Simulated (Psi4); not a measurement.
**C2H6AlCl (dimethylaluminum chloride): B3LYP/6-311G(d,p)**

Aim: the vertical singlet–triplet gap of C2H6AlCl (dimethylaluminum chloride) at B3LYP/6-311G**, from 2 runs. 

Program for the calculation: Psi4 1.11.

**1. The molecule**

The species is C2H6AlCl (10 atoms), meant as a singlet with charge 0. SMILES: `[CH3][Al]([CH3])[Cl]`. Geometry: relaxed at PBE0-D4/def2-TZVP.

Bond lengths: C1–Al2 1.942 Å, Al2–C3 1.942 Å, Al2–Cl4 2.114 Å, C1–H5 1.092 Å, C1–H6 1.095 Å, C1–H7 1.095 Å, C3–H8 1.095 Å, C3–H9 1.093 Å, C3–H10 1.094 Å. Some angles: C1–Al2–C3 125.8°, C1–Al2–Cl4 117.8°, C3–Al2–Cl4 116.4°, Al2–C1–H5 112.5°, Al2–C1–H6 110.7°, Al2–C1–H7 110.7°, Al2–C3–H8 110.7°, Al2–C3–H9 112.6°, Al2–C3–H10 110.7°, H5–C1–H6 108.1°.

**2. A single-point energy at B3LYP/6-311G(d,p)**

job.in

```
memory 1.6 GB

molecule molecule1 {
  0 1
  C     -0.517700     1.358200    -0.989200
  Al    -0.252300    -0.446600    -0.322400
  C      0.742200    -0.932200     1.273500
  Cl    -1.112300    -2.038200    -1.415400
  H     -1.121400     1.383800    -1.898300
  H     -1.010200     1.981400    -0.235400
  H      0.443800     1.835600    -1.206000
  H      0.102400    -1.471200     1.979300
  H      1.158700    -0.063300     1.788800
  H      1.566900    -1.607500     1.025200
  symmetry c1
}

set globals {
  puream true
  scf_type pk
  dft_radial_points 99
  dft_spherical_points 590
}

e, wfn = energy('b3lyp/6-311G**', return_wfn=True)
```

Command:

```
$ psi4 -i job.in -o job.out -n 1
```

job.out, cut to the lines that bear on the results:

```text
[...]
  Running in c1 symmetry.
[...]
  Nuclear repulsion =  189.762243294910661
[...]
  Multiplicity = 1
[...]
  Nalpha       = 24
  Nbeta        = 24
[...]
    Number of basis functions: 124
[...]
   @RKS iter   1:  -782.01324143360387   -1.92189e-01   9.09776e-03 DIIS/ADIIS
[...]
   @RKS iter   8:  -782.62314481184478   -1.07796e-07   4.96077e-07 DIIS
[...]
    Orbital Energies [Eh]
    ---------------------
    Doubly Occupied:
       1A   -101.525040     2A    -56.025990     3A    -10.149890
       4A    -10.149370     5A     -9.440457     6A     -7.200823
       7A     -7.197830     8A     -7.196754     9A     -4.137504
      10A     -2.695120    11A     -2.689767    12A     -2.685700
      13A     -0.802517    14A     -0.693005    15A     -0.684556
      16A     -0.417243    17A     -0.408130    18A     -0.407767
      19A     -0.402395    20A     -0.401174    21A     -0.331750
      22A     -0.327386    23A     -0.326082    24A     -0.284368
[...]
  @RKS Final Energy:  -782.62314481184478
   => Energetics <=
    Nuclear Repulsion Energy =            189.7622432949106610
    One-Electron Energy =               -1457.0340250730664593
    Two-Electron Energy =                 533.1241126638778951
    DFT Exchange-Correlation Energy =     -48.4754756975668215
    Empirical Dispersion Energy =           0.0000000000000000
    VV10 Nonlocal Energy =                  0.0000000000000000
    Total Energy =                       -782.6231448118447815
[...]
 Multipole Moments:
 ------------------------------------------------------------------------------------
     Multipole            Electronic (a.u.)      Nuclear  (a.u.)        Total (a.u.)
 ------------------------------------------------------------------------------------
 L = 1.  Multiply by 2.5417464519 to convert [e a0] to [Debye]
 Dipole X            :         -3.6567800            4.0419775            0.3851976
 Dipole Y            :         -6.6313225            7.3400190            0.7086966
 Dipole Z            :         -4.6593326            5.1492524            0.4899197
 Magnitude           :                                                    0.9437422
[...]
```

Wall time 29 s (1 thread of Intel Xeon Platinum 8259CL at 2.50GHz (Skylake/Cascade Lake), shared host); peak memory 0.81 GiB.

**3. The triplet, same level**

c2h6alcl.inp

```
memory 1600 mb

molecule geom {
  0 3
  C     -0.517700     1.358200    -0.989200
  Al    -0.252300    -0.446600    -0.322400
  C      0.742200    -0.932200     1.273500
  Cl    -1.112300    -2.038200    -1.415400
  H     -1.121400     1.383800    -1.898300
  H     -1.010200     1.981400    -0.235400
  H      0.443800     1.835600    -1.206000
  H      0.102400    -1.471200     1.979300
  H      1.158700    -0.063300     1.788800
  H      1.566900    -1.607500     1.025200
  symmetry c1
}

set {
  basis 6-311G**
  reference uks
  puream true
  scf_type pk
  dft_radial_points 99
  dft_spherical_points 590
  maxiter 100
}

result, w = energy('b3lyp', return_wfn=True)
```

Command:

```
$ psi4 -i c2h6alcl.inp -o c2h6alcl.out -n 1
```

c2h6alcl.out, cut to the lines that bear on the results:

```text
[...]
  Running in c1 symmetry.
[...]
  Nuclear repulsion =  189.762243294910661
[...]
  Multiplicity = 3
[...]
  Nalpha       = 25
  Nbeta        = 23
[...]
    Number of basis functions: 124
[...]
   @UKS iter   1:  -781.67680429009181    1.44248e-01   9.33295e-03 DIIS/ADIIS
[...]
   @UKS iter  12:  -782.42454305449792   -1.84720e-08   3.01481e-07 DIIS
[...]
   @S^2 Observed:                2.004290090E+00
[...]
    Orbital Energies [Eh]
    ---------------------
    Alpha Occupied:
       1A   -101.535106     2A    -56.010425     3A    -10.205607
       4A    -10.205074     5A     -9.449697     6A     -7.210103
       7A     -7.209034     8A     -7.205415     9A     -4.124457
      10A     -2.678789    11A     -2.678355    12A     -2.677294
      13A     -0.809969    14A     -0.734177    15A     -0.726112
      16A     -0.444928    17A     -0.438469    18A     -0.437298
      19A     -0.435294    20A     -0.432554    21A     -0.357971
      22A     -0.356931    23A     -0.328413    24A     -0.325352
      25A     -0.091609
    Alpha Virtual:
[...]
  @UKS Final Energy:  -782.42454305449792
   => Energetics <=
    Nuclear Repulsion Energy =            189.7622432949106610
    One-Electron Energy =               -1456.2769124694164020
    Two-Electron Energy =                 532.4979544826246638
    DFT Exchange-Correlation Energy =     -48.4078283626167334
    Empirical Dispersion Energy =           0.0000000000000000
    VV10 Nonlocal Energy =                  0.0000000000000000
    Total Energy =                       -782.4245430544979172
  UHF NO Occupations:
  HONO-2 :   23  A 1.9989641
  HONO-1 :   24  A 1.0000000
[...]
 Multipole Moments:
 ------------------------------------------------------------------------------------
     Multipole            Electronic (a.u.)      Nuclear  (a.u.)        Total (a.u.)
 ------------------------------------------------------------------------------------
 L = 1.  Multiply by 2.5417464519 to convert [e a0] to [Debye]
 Dipole X            :         -3.5027829            4.0419775            0.5391947
 Dipole Y            :         -6.3739378            7.3400190            0.9660812
 Dipole Z            :         -4.4670745            5.1492524            0.6821779
 Magnitude           :                                                    1.2997732
[...]
```

Run time: 60 s. Hardware: 1 thread of Intel Xeon Platinum 8259CL at 2.50GHz (Skylake/Cascade Lake), shared host; peak memory 0.82 GiB.

**4. Outcome**

Level: B3LYP/6-311G**.

```
                                        quantity          value
                           singlet: total energy  -782.62314 Eh
                          singlet: dipole moment         2.40 D
                            singlet: HOMO energy       -7.74 eV
                            singlet: LUMO energy       -0.95 eV
                          singlet: HOMO–LUMO gap        6.79 eV
                           triplet: total energy  -782.42454 Eh
                          triplet: dipole moment         3.30 D
     triplet: HOMO energy (highest over α and β)       -2.49 eV
                                   triplet: ⟨S²⟩          2.004
vertical energy of the triplet above the singlet       5.404 eV
```

**Reading.** At this shape the triplet lies 5.40 eV (125 kcal/mol) above the singlet.
